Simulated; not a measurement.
**PbO2: a single-point run**

Aim: a sound single-point run of PbO2. The structure is shown as the input types it. The cell is built on a prototype (fluorite) and needn't be the phase found in nature.

Program: an electronic-structure code. Level of theory: density functional or hybrid calculation with the settings of its input, plane waves (as first typed). These are calculated values, not measurements.

## 1. Starting point

The structure is cubic, space group Fm-3m (No. 225). Conventional cell: a = 5.316 Å, b = 5.316 Å, c = 5.316 Å, α = 90.00°, β = 90.00°, γ = 90.00°. Pb (site symmetry m-3m) has 8 O at 2.30 Å as nearest neighbours. Around O (site symmetry -43m) lie 4 Pb at 2.30 Å.

Structure file:

```cif
data_structure
_symmetry_space_group_name_H-M 'Fm-3m'
_symmetry_Int_Tables_number 225
_cell_length_a 5.3163
_cell_length_b 5.3163
_cell_length_c 5.3163
_cell_angle_alpha 90.000
_cell_angle_beta 90.000
_cell_angle_gamma 90.000
_cell_volume 150.26
loop_
_atom_site_label
_atom_site_type_symbol
_atom_site_symmetry_multiplicity
_atom_site_Wyckoff_symbol
_atom_site_fract_x
_atom_site_fract_y
_atom_site_fract_z
_atom_site_occupancy
Pb1 Pb 4 a 0.00000 0.00000 0.00000 1
O1 O 8 c 0.25000 0.75000 0.75000 1
```

## 2. The calculation

Contents of input.yaml:

```yaml
crystal:
  lattice:
    - [0.0, 2.6581699692, 2.6581699692]
    - [2.6581699692, 0.0, 2.6581699692]
    - [2.6581699692, 2.6581699692, 0.0]
  atoms:
    - { symbol: Pb, position: [0.0, 0.0, 0.0] }
    - { symbol: O, position: [0.25, 0.25, 0.25] }
    - { symbol: O, position: [0.75, 0.75, 0.75] }
kpoints:
  mp_grid: { grid: [6, 6, 6] }
hamiltonian:
  xc: r2scan
scf:
  occupations: { method: fermi_dirac, width: 0.02 }
  n_extra_bands: 4
  max_iter: 71
output:
  forces: true
  stress: true
  eigenvalues: true
basis:
  ecutrho_ratio: 2
```

Started as:

```sh
$ dft run input.yaml --threads 4 --pin off --max-ram 3686MiB --backend cpu --events-out ev --progress --plain --runs-dir out
```

**Question.** How will this run end, and is anything wrong with its input?

The program finished normally, with warnings (cutoff below recommended). Its log warns: «basis.ecutrho_ratio = 2 (ecutrho = 1000 eV) is below the records' recommended 2000 eV»

In the input, basis.ecutrho_ratio is 2. The grid or cutoff for the density and potential is too coarse for the wavefunction basis: a density holds Fourier components up to twice the waves' wavevector.

Run again and compare: delete basis.ecutrho_ratio (the default then holds).

Time and hardware: the run behind this (3 atoms in its input) needed 1.1 s on 4 threads of Arm Neoverse V1. The host was shared, so the time is rough. The program was a development build.
